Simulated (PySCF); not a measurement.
# C₁₄H₁₀S₂: electronic excitations

What do calculations give for the electronic excitations of C₁₄H₁₀S₂ (`CC#Cc1ccc(C#Cc2ccc(C)s2)s1`)?

Programs: PySCF 2.14.0, with routines of our own; each step states its level. All values are computed. Atoms count from 0.

## Step 1: The starting structure

26 atoms, charge 0, multiplicity 1; geometry from: GFN2-xTB.

## Step 2: Electronic excitations: TDA PBE0/6-31G*

The job: settings as JSON, then the geometry in Å.

```
{"job": {"kind": "uv", "basis": "6-31G*", "grid": 1, "kgrid": 0, "vcut": 1.5, "nstates": 5, "ntriplets": 2, "tda": true, "delta": ["ip_vertical"], "pop": false, "xc": "PBE0"}, "charge": 0, "multiplicity": 1}
C      7.468605    -0.496489     0.048357
C      6.064090    -0.167101     0.074455
C      4.899583     0.142256     0.101994
C      3.552190     0.509055     0.135398
C      3.036587     1.768364     0.320468
C      1.637591     1.802175     0.301036
C      1.069377     0.566057     0.101393
C     -0.280881     0.256647     0.029810
C     -1.454679    -0.042726    -0.036321
C     -2.807481    -0.342449    -0.105496
C     -3.394850    -1.564916    -0.303029
C     -4.799901    -1.500832    -0.318981
C     -5.292568    -0.244386    -0.134777
C     -6.711109     0.196051    -0.090937
S     -4.014228     0.911060     0.065441
S      2.287670    -0.673579    -0.069783
H      7.607413    -1.537109    -0.243207
H      7.904441    -0.345275     1.036351
H      7.984785     0.145142    -0.666238
H      3.656910     2.635659     0.464990
H      1.051622     2.695391     0.428647
H     -2.827715    -2.469198    -0.432233
H     -5.429366    -2.361498    -0.461673
H     -6.940719     0.660221     0.868172
H     -6.910379     0.930377    -0.871322
H     -7.369615    -0.657103    -0.234548
```

With the program's defaults for keys left out, this is: TDA PBE0/6-31G*, vertical, gas phase, core orbitals frozen in the response, virtual orbitals cut by energy.

The run is started by

```sh
$ OMP_NUM_THREADS=1 python large_run.py task.json out
```

This one command runs all jobs of the session in turn.

The program printed:

```text
start: PBE on a coarse grid of 23851 points
cycle   1  E = -1334.7071311547  dE =  2.661e+00  |g| = 8.111e-01  |ddm| = 8.782e+00
cycle   2  E = -1334.4515258760  dE =  2.556e-01  |g| = 1.213e+00  |ddm| = 3.104e+00
cycle   3  E = -1334.8530104708  dE = -4.015e-01  |g| = 3.556e-01  |ddm| = 2.216e+00
cycle   4  E = -1334.8934804360  dE = -4.047e-02  |g| = 7.842e-02  |ddm| = 6.067e-01
cycle   5  E = -1334.8941684740  dE = -6.880e-04  |g| = 6.210e-02  |ddm| = 1.563e-01
cycle   6  E = -1334.8950702220  dE = -9.017e-04  |g| = 2.741e-02  |ddm| = 9.577e-02
cycle   7  E = -1334.8952740961  dE = -2.039e-04  |g| = 6.972e-03  |ddm| = 3.947e-02
final grid: 103729 points
cycle   8  E = -1334.8025882296  dE = -7.147e-03  |g| = 5.142e-02  |ddm| = 1.566e+00
cycle   9  E = -1334.8021644911  dE =  4.237e-04  |g| = 6.478e-02  |ddm| = 1.707e-01
cycle  10  E = -1334.8033069522  dE = -1.142e-03  |g| = 1.553e-02  |ddm| = 1.094e-01
cycle  11  E = -1334.8033625022  dE = -5.555e-05  |g| = 6.491e-03  |ddm| = 2.293e-02
cycle  12  E = -1334.8033750626  dE = -1.256e-05  |g| = 1.583e-03  |ddm| = 9.544e-03
cycle  13  E = -1334.8033772943  dE = -2.232e-06  |g| = 8.276e-04  |ddm| = 3.632e-03
cycle  14  E = -1334.8033772702  dE =  2.410e-08  |g| = 1.512e-04  |ddm| = 1.306e-03
cycle  15  E = -1334.8033798040  dE = -2.534e-06  |g| = 4.478e-05  |ddm| = 5.234e-04
converged SCF energy = -1334.8033798040
Vertical ionisation energy (delta-SCF) = 6.6352 eV   <S^2> = 0.774

Static polarisability (au): isotropic 237.840, principal 73.728 157.095 482.698

Singlet excitations
state   eV       nm        f      main configurations
  1   3.6228    342.2   1.60662   H->L 0.94
  2   4.3232    286.8   0.00010   H->L+2 0.95
  3   4.4436    279.0   0.00126   H->L+1 0.49, H-1->L 0.47
  4   4.7121    263.1   0.00013   H-4->L 0.81, H-5->L 0.13
  5   4.9259    251.7   0.00017   H-5->L 0.74, H->L+3 0.10

Triplet excitations (Tamm-Dancoff, eV): 2.1586 3.1398
```

Wall time 56 s (1 thread of Arm Neoverse N1, shared host); peak memory 0.54 GiB.

The orbitals next to the gap, with their largest atomic shares:

| orbital | eV | atoms |
| --- | --- | --- |
| HOMO−4 | -7.41 | C2 36 %, C1 34 %, C8 6 % |
| HOMO−3 | -7.28 | S15 53 %, C4 23 %, C5 21 % |
| HOMO−2 | -7.22 | S14 55 %, C10 22 %, C11 21 % |
| HOMO−1 | -6.71 | C1 14 %, C9 14 %, C12 13 % |
| HOMO | -5.33 | C3 12 %, C8 11 %, C12 10 % |
| LUMO | -1.53 | C3 12 %, C10 10 %, C8 9 % |
| LUMO+1 | -0.15 | C9 14 %, C12 14 %, C4 12 % |
| LUMO+2 | 0.28 | C8 20 %, C7 20 %, S14 18 % |
| LUMO+3 | 0.76 | S15 47 %, C3 17 %, C1 9 % |

With each of the 5 states as a Gaussian band of 0.4 eV half-width at 1/e, the absorption peaks at 342 nm (ε 65,000) L/(mol cm). Beyond the last state computed it falls off for lack of states. The curve at chosen wavelengths:

(nm, ε (L/mol/cm)): (237, 6), (244, 13), (251, 24), (258, 46), (265, 113), (271, 293), (278, 910), (285, 2519), (292, 5950), (299, 12008), (306, 20984), (313, 32245), (320, 44205), (326, 53431), (333, 61290), (340, 64872), (347, 63948), (354, 59193), (361, 51826), (368, 43197), (375, 34473), (381, 27552), (388, 20550), (395, 14870), (402, 10476), (409, 7210)

Leading natural transition orbitals of singlet state 1: the hole lies on C8 12 %, C7 11 %, C12 10 %; the particle on C3 11 %, S15 9 %, C8 9 %.

Further results of this job:

| property | computed |
| --- | --- |
| dipole moment (D) | 0.20 |
| polarisability (Å³) | 35.24 |
| HOMO–LUMO gap (eV) | 3.80 |
| −ε(HOMO) (eV) | 5.33 |

Orbitals, density, ELF and potential are computed afterwards from the orbital file.

Frontier orbitals at PBE0/6-31G*, with the share of their density that lies nearest to each atom:

```
orbital  energy (eV)                    lies on
   HOMO        -5.33  C3 11 %, C8 11 %, C7 10 %
   LUMO        -1.53  C3 11 %, S15 10 %, C8 9 %
```

ELF in a plane through or near 22 of the atoms.

Ten even steps from ' ' (0.00) to '@' (1.00):
```
                                                        
                                                        
                        ..                              
                ====  ..@@++                            
              ::@@@@  ==@@@@        ::::                
              ..@@@@==++@@%%      ::####::              
                ****==--**..  ::  --%%%%--  ::..        
            --....++====%%::++**  ::::::--::**==        
          ::****--##==----##**%%----..--**++--==        
      ::::==%%==%%**++==..@@--++%%==%%##==@@==##--      
    ..**==##==--##**##--******==@@##++::--**##@@@@      
    ..++**@@--%%++--..++==  ####==##**++**::--@@@@      
      ====****##--::++::==  ====  ++--%%..--  ##++      
      %%@@--..--  ..%%@@==      ..%%==##%%@@..          
      @@@@==        ++**..      ##@@@@..@@@@++          
      ==%%..                    ##@@%%  **@@::          
                                  ++::    ..            
                                                        
                                                        
                                                        
```
The map spans 21.1 Å across and 10.5 Å up, centred on the molecule. Atoms in the plane (x, y in Å): C0 (-7.4, -0.9), C1 (-6.0, -0.5), C2 (-4.9, -0.1), C3 (-3.6, 0.3), C4 (-3.1, 1.6), C5 (-1.7, 1.7), C6 (-1.1, 0.5), C7 (0.3, 0.2), C8 (1.5, 0.0), C9 (2.8, -0.3), C10 (3.5, -1.5), C11 (4.9, -1.3), C12 (5.3, 0.0), C13 (6.7, 0.5), S14 (4.0, 1.1), S15 (-2.3, -0.8), H16 (-7.5, -1.9), H19 (-3.8, 2.5), H20 (-1.2, 2.6), H21 (2.9, -2.4), H22 (5.5, -2.2), H25 (7.4, -0.4).

log10 of the density (e/Å³) in the same plane.

Values, 10 rows by 14 columns:
```
-4.0 -4.0 -4.0 -4.0 -4.0 -4.0 -4.0 -4.0 -4.0 -4.0 -4.0 -4.0 -4.0 -4.0
-4.0 -4.0 -4.0 -4.0 -2.9 -3.0 -2.4 -3.8 -4.0 -3.9 -4.0 -4.0 -4.0 -4.0
-4.0 -4.0 -4.0 -3.9 -1.1 -1.3 -0.3 -2.7 -3.4 -2.1 -2.5 -3.2 -4.0 -4.0
-4.0 -4.0 -3.7 -2.5 -0.8  0.3  0.1 -1.7 -2.0 -0.3 -1.0 -1.1 -2.4 -4.0
-4.0 -2.6 -1.8 -0.9 -0.4 -0.1  0.3 -0.1 -0.6  0.2 -0.2  0.4 -1.6 -4.0
-4.0 -1.5  0.0  1.1  0.2  0.1 -0.1  0.2  0.3  0.0  0.5 -0.1 -1.1 -4.0
-4.0 -1.6  0.3 -0.3 -1.1  0.0 -0.7 -1.3 -1.0  1.1  0.9 -1.4 -2.0 -4.0
-4.0 -2.3 -0.6 -2.2 -2.8 -1.5 -2.0 -3.3 -1.3 -0.2 -0.4 -1.8 -4.0 -4.0
-4.0 -3.9 -2.8 -4.0 -4.0 -3.5 -3.8 -4.0 -2.6 -2.1 -2.4 -3.1 -4.0 -4.0
-4.0 -4.0 -4.0 -4.0 -4.0 -4.0 -4.0 -4.0 -4.0 -4.0 -4.0 -4.0 -4.0 -4.0
```
The map spans 21.1 Å across and 10.5 Å up, centred on the molecule. Atoms in the plane (x, y in Å): C0 (-7.4, -0.9), C1 (-6.0, -0.5), C2 (-4.9, -0.1), C3 (-3.6, 0.3), C4 (-3.1, 1.6), C5 (-1.7, 1.7), C6 (-1.1, 0.5), C7 (0.3, 0.2), C8 (1.5, 0.0), C9 (2.8, -0.3), C10 (3.5, -1.5), C11 (4.9, -1.3), C12 (5.3, 0.0), C13 (6.7, 0.5), S14 (4.0, 1.1), S15 (-2.3, -0.8), H16 (-7.5, -1.9), H19 (-3.8, 2.5), H20 (-1.2, 2.6), H21 (2.9, -2.4), H22 (5.5, -2.2), H25 (7.4, -0.4).

On the surface of density 0.002 e/bohr³ the electrostatic potential runs from -0.81 V near C7 to 1.00 V near H22.

## Step 3: Electronic excitations: TDDFT PBE/6-31G*

The job, as its differences from that of step 2:

```diff
@@ -1,2 +1,2 @@
-{"job": {"kind": "uv", "basis": "6-31G*", "grid": 1, "kgrid": 0, "vcut": 1.5, "nstates": 5, "ntriplets": 2, "tda": true, "delta": ["ip_vertical"], "pop": false, "xc": "PBE0"}, "charge": 0, "multiplicity": 1}
+{"job": {"kind": "uv", "basis": "6-31G*", "grid": 1, "kgrid": 0, "vcut": null, "nstates": 5, "ntriplets": 2, "tda": false, "delta": ["ip_vertical"], "pop": false, "xc": "PBE"}, "charge": 0, "multiplicity": 1}
 C      7.468605    -0.496489     0.048357
```

Level: TDDFT PBE/6-31G*, vertical, gas phase, core orbitals frozen in the response.

The program printed:

```text
start: PBE on a coarse grid of 23851 points
cycle   1  E = -1334.7072339559  dE =  2.661e+00  |g| = 8.111e-01  |ddm| = 8.783e+00
cycle   2  E = -1334.4516506684  dE =  2.556e-01  |g| = 1.213e+00  |ddm| = 3.103e+00
cycle   3  E = -1334.8531147459  dE = -4.015e-01  |g| = 3.555e-01  |ddm| = 2.216e+00
cycle   4  E = -1334.8935647967  dE = -4.045e-02  |g| = 7.841e-02  |ddm| = 6.067e-01
cycle   5  E = -1334.8942553280  dE = -6.905e-04  |g| = 6.210e-02  |ddm| = 1.564e-01
cycle   6  E = -1334.8951592007  dE = -9.039e-04  |g| = 2.741e-02  |ddm| = 9.550e-02
cycle   7  E = -1334.8953592759  dE = -2.001e-04  |g| = 6.969e-03  |ddm| = 3.966e-02
final grid: 103729 points
cycle   8  E = -1334.6858364653  dE =  1.098e-04  |g| = 3.040e-02  |ddm| = 1.371e-01
cycle   9  E = -1334.6843506497  dE =  1.486e-03  |g| = 7.714e-02  |ddm| = 1.283e-01
cycle  10  E = -1334.6860021225  dE = -1.651e-03  |g| = 1.947e-02  |ddm| = 9.958e-02
cycle  11  E = -1334.6861053816  dE = -1.033e-04  |g| = 2.499e-03  |ddm| = 2.165e-02
cycle  12  E = -1334.6861046867  dE =  6.948e-07  |g| = 1.014e-03  |ddm| = 5.558e-03
cycle  13  E = -1334.6861068286  dE = -2.142e-06  |g| = 2.074e-04  |ddm| = 1.437e-03
cycle  14  E = -1334.6861085671  dE = -1.739e-06  |g| = 8.628e-05  |ddm| = 8.869e-04
converged SCF energy = -1334.6861085671
Vertical ionisation energy (delta-SCF) = 6.3704 eV   <S^2> = 0.753

Static polarisability (au): isotropic 256.813, principal 75.049 159.524 535.866

Singlet excitations
state   eV       nm        f      main configurations
  1   3.1141    398.1   1.12078   H->L 0.96
  2   3.5552    348.7   0.00005   H->L+1 0.49, H-1->L 0.49
  3   3.7960    326.6   0.00007   H->L+2 1.00
  4   4.0525    305.9   0.00002   H-4->L 1.00
  5   4.2037    294.9   0.00899   H-2->L 0.91

Triplet excitations (Tamm-Dancoff, eV): 2.0496 3.0940
```

Wall time 25 s (1 thread of Arm Neoverse N1, shared host); peak memory 0.53 GiB.

## Step 4: Summary of results

| quantity | value |
| --- | --- |
| lowest singlet (PBE0/6-31G*) | 3.62 eV (342 nm), f = 1.607 |
| lowest triplet | 2.16 eV |
| vertical ionisation energy (ΔSCF) | 6.64 eV |
| surface potential | -0.81 V near C7 to 1.00 V near H22 |

In words: The lowest singlet, at 3.62 eV, is HOMO→LUMO 0.94 and is bright. The lowest triplet lies 1.46 eV below the lowest singlet. The orbital energy would give 5.33 eV for ionisation, ΔSCF gives 6.64 eV. By nearest atom (PBE0/6-31G*), the HOMO sits on C3 11 %, C8 11 % and the LUMO on C3 11 %, S15 10 %.
